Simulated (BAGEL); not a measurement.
# B2N2H6 (SMILES BNBN) at PBE0/def2-SVP (density fitting with qzvpp-jkfit)

Aim: the energy change on altering one bond length of B2N2H6 at PBE0/def2-SVP (density fitting with qzvpp-jkfit), from 2 runs. 

Program for the calculation: BAGEL 1.2.2.

## (1) The structure to begin with

B2N2H6: 10 atoms, total charge 0, spin state singlet. As SMILES, `BNBN`. Geometry: relaxed at GFN2-xTB. This is one conformer, not always the lowest.

Bond lengths: B1–N2 1.395 Å, N2–B3 1.435 Å, B3–N4 1.392 Å, B1–H5 1.170 Å, B1–H6 1.175 Å, N2–H7 1.012 Å, B3–H8 1.168 Å, N4–H9 1.007 Å, N4–H10 1.004 Å. Some angles: B1–N2–B3 128.9°, N2–B3–N4 119.4°, B1–N2–H7 116.7°, B3–N2–H7 114.4°, N2–B1–H5 119.2°, N2–B1–H6 119.5°, N2–B3–H8 120.6°, N4–B3–H8 120.0°, B3–N4–H9 123.7°, B3–N4–H10 123.5°.

## (2) A single-point energy at PBE0/def2-SVP (density fitting with qzvpp-jkfit)

File job.json:

```json
{ "bagel": [

{
  "title": "molecule",
  "basis": "svp",
  "df_basis": "qzvpp-jkfit",
  "angstrom": true,
  "geometry": [
    { "atom": "B", "xyz": [       0.874920,       0.241900,      -1.671920 ] },
    { "atom": "N", "xyz": [       0.461410,       0.327170,      -0.342630 ] },
    { "atom": "B", "xyz": [      -0.551100,      -0.429930,       0.335990 ] },
    { "atom": "N", "xyz": [      -0.812530,      -0.173510,       1.679320 ] },
    { "atom": "H", "xyz": [       0.362140,      -0.536230,      -2.380010 ] },
    { "atom": "H", "xyz": [       1.727930,       0.950810,      -2.058700 ] },
    { "atom": "H", "xyz": [       0.928840,       1.014010,       0.235390 ] },
    { "atom": "H", "xyz": [      -1.154330,      -1.256040,      -0.228670 ] },
    { "atom": "H", "xyz": [      -0.328850,       0.525090,       2.218930 ] },
    { "atom": "H", "xyz": [      -1.508440,      -0.663270,       2.212290 ] }
  ]
},

{
  "title": "ks",
  "xc_func": "pbe0"
},

{
  "title": "print",
  "file": "orbitals.molden",
  "orbitals": true
}

]}
```

On the command line:

```sh
$ BAGEL_NUM_THREADS=1 BAGEL job.json > job.out
```

Output:

```text
* using 1 threads per process

  ===============================================================
  ===============================================================

  *** Geometry ***

  { "atom" : "B", "xyz" : [      1.653359,      0.457125,     -3.159471 ] },
  { "atom" : "N", "xyz" : [      0.871939,      0.618262,     -0.647477 ] },
  { "atom" : "B", "xyz" : [     -1.041428,     -0.812450,      0.634929 ] },
  { "atom" : "N", "xyz" : [     -1.535459,     -0.327886,      3.173455 ] },
  { "atom" : "H", "xyz" : [      0.684345,     -1.013328,     -4.497567 ] },
  { "atom" : "H", "xyz" : [      3.265314,      1.796770,     -3.890379 ] },
  { "atom" : "H", "xyz" : [      1.755253,      1.916201,      0.444823 ] },
  { "atom" : "H", "xyz" : [     -2.181368,     -2.373572,     -0.432124 ] },
  { "atom" : "H", "xyz" : [     -0.621436,      0.992276,      4.193170 ] },
  { "atom" : "H", "xyz" : [     -2.850538,     -1.253399,      4.180622 ] },

  Number of auxiliary basis functions:      412

  Since a DF basis is specified, we compute 2- and 3-index integrals:
    o Being stored without compression. Storage requirement is 0.024 GB

  Number of basis functions:       86
  Number of electrons      :       30

    * METHOD: MOLECULE                             0.14

  *** Kohn-Sham DFT ***

    * Removing 18155 points whose weight is below 1.00e-10
    * Grid points: 130905

  === Nuclear Repulsion ===
   101.7170026761

       - DIIS with orbital gradients will be used.

  === KS iteration (pbe0 / svp) ===
      0       -132.07476704          0.12117602           0.29
      1       -102.64290106          0.16034522           0.28
      2        -95.53408835          0.20368703           0.28
      3       -149.13672123          0.10488203           0.28
      4       -152.38364254          0.11195883           0.28
      5       -160.55258623          0.05772715           0.28
      6       -162.35321529          0.02385058           0.28
      7       -162.53000825          0.01201447           0.28
      8       -162.58078419          0.00520621           0.28
      9       -162.59150424          0.00211012           0.28
     10       -162.59330727          0.00035932           0.28
     11       -162.59335417          0.00007001           0.28
     12       -162.59335613          0.00002534           0.28
     13       -162.59335640          0.00000612           0.28
     14       -162.59335641          0.00000292           0.28
     15       -162.59335642          0.00000114           0.28
     16       -162.59335642          0.00000081           0.28
     17       -162.59335642          0.00000009           0.28
     18       -162.59335642          0.00000003           0.28
     19       -162.59335642          0.00000001           0.28
    * SCF iteration converged.

    * Permanent dipole moment:
           (    0.141220,    -0.343547,    -1.259713) a.u.

    * METHOD: KS                                   6.28

    * METHOD: PRINT                                0.01

  ===============================================================
```

It took 6.6 s on 1 thread of Arm Neoverse V2, shared host; peak memory 0.49 GiB.

## (3) The distorted shape, same level

File dft.json:

```json
{ "bagel" : [

{
  "title" : "molecule",
  "basis" : "svp",
  "df_basis" : "qzvpp-jkfit",
  "angstrom" : true,
  "geometry" : [
    { "atom" : "B", "xyz" : [    1.684930,    0.847581,   -2.214817 ] },
    { "atom" : "N", "xyz" : [    1.271420,    0.932851,   -0.885527 ] },
    { "atom" : "B", "xyz" : [   -0.551100,   -0.429930,    0.335990 ] },
    { "atom" : "N", "xyz" : [   -0.812530,   -0.173510,    1.679320 ] },
    { "atom" : "H", "xyz" : [    1.172150,    0.069451,   -2.922907 ] },
    { "atom" : "H", "xyz" : [    2.537940,    1.556491,   -2.601597 ] },
    { "atom" : "H", "xyz" : [    1.738850,    1.619691,   -0.307507 ] },
    { "atom" : "H", "xyz" : [   -1.154330,   -1.256040,   -0.228670 ] },
    { "atom" : "H", "xyz" : [   -0.328850,    0.525090,    2.218930 ] },
    { "atom" : "H", "xyz" : [   -1.508440,   -0.663270,    2.212290 ] }
  ]
},
{
  "title" : "ks",
  "xc_func" : "pbe0"
},
{
  "title" : "print",
  "file" : "orbitals.molden",
  "orbitals" : true
}

]}
```

On the command line:

```sh
$ BAGEL_NUM_THREADS=1 BAGEL dft.json > dft.out
```

Output:

```text
* using 1 threads per process

  ===============================================================
  ===============================================================

  *** Geometry ***

  { "atom" : "B", "xyz" : [      3.184056,      1.601696,     -4.185398 ] },
  { "atom" : "N", "xyz" : [      2.402636,      1.762833,     -1.673404 ] },
  { "atom" : "B", "xyz" : [     -1.041428,     -0.812450,      0.634929 ] },
  { "atom" : "N", "xyz" : [     -1.535459,     -0.327886,      3.173455 ] },
  { "atom" : "H", "xyz" : [      2.215042,      0.131243,     -5.523494 ] },
  { "atom" : "H", "xyz" : [      4.796012,      2.941342,     -4.916306 ] },
  { "atom" : "H", "xyz" : [      3.285950,      3.060772,     -0.581104 ] },
  { "atom" : "H", "xyz" : [     -2.181368,     -2.373572,     -0.432124 ] },
  { "atom" : "H", "xyz" : [     -0.621436,      0.992276,      4.193170 ] },
  { "atom" : "H", "xyz" : [     -2.850538,     -1.253399,      4.180622 ] },

  Number of auxiliary basis functions:      412

  Since a DF basis is specified, we compute 2- and 3-index integrals:
    o Being stored without compression. Storage requirement is 0.024 GB

  Number of basis functions:       86
  Number of electrons      :       30

    * METHOD: MOLECULE                             0.14

  *** Kohn-Sham DFT ***

    * Removing 16359 points whose weight is below 1.00e-10
    * Grid points: 132701

  === Nuclear Repulsion ===
    86.8496893709

       - DIIS with orbital gradients will be used.

  === KS iteration (pbe0 / svp) ===
      0       -136.70136081          0.11250066           0.29
      1       -115.01123782          0.12979064           0.28
      2       -112.79113115          0.17946349           0.28
      3       -150.41509995          0.08688236           0.28
      4       -150.98000011          0.11039981           0.39
      5       -161.61849233          0.03874920           0.28
      6       -161.90752447          0.03310961           0.28
      7       -162.28957775          0.01638445           0.28
      8       -162.30265196          0.01652569           0.28
      9       -162.41430079          0.00412736           0.28
     10       -162.42178976          0.00117958           0.28
     11       -162.42230341          0.00049929           0.28
     12       -162.42240517          0.00010223           0.28
     13       -162.42241115          0.00003403           0.28
     14       -162.42241171          0.00000571           0.28
     15       -162.42241172          0.00000279           0.28
     16       -162.42241173          0.00000203           0.28
     17       -162.42241173          0.00000050           0.28
     18       -162.42241173          0.00000009           0.28
     19       -162.42241173          0.00000004           0.28
     20       -162.42241173          0.00000002           0.28
     21       -162.42241173          0.00000000           0.28
    * SCF iteration converged.

    * Permanent dipole moment:
           (    1.284220,     0.371760,    -2.390074) a.u.

    * METHOD: KS                                   6.97

    * METHOD: PRINT                                0.01

  ===============================================================
```

Run time: 7.5 s. Hardware: 1 thread of Arm Neoverse V2, shared host; peak memory 0.5 GiB.

## (4) Summary of results

Level: PBE0/def2-SVP (density fitting with qzvpp-jkfit).

```
                                                         quantity          value
                                        first shape: total energy  -162.59336 Eh
                                       first shape: dipole moment         3.34 D
                                         first shape: HOMO energy       -7.76 eV
                                         first shape: LUMO energy        0.01 eV
                                       first shape: HOMO–LUMO gap        7.77 eV
                                    distorted shape: total energy  -162.42241 Eh
                                   distorted shape: dipole moment         6.96 D
                                     distorted shape: HOMO energy       -6.86 eV
                                     distorted shape: LUMO energy       -1.94 eV
                                   distorted shape: HOMO–LUMO gap        4.92 eV
energy change with the N2–B3 bond stretched from 1.435 to 2.583 Å       4.652 eV
```

What this shows: With the N2–B3 bond stretched from 1.435 to 2.583 Å the energy rises by 4.65 eV (449 kJ/mol). The first shape isn't relaxed at this level, so the change isn't measured from a minimum.
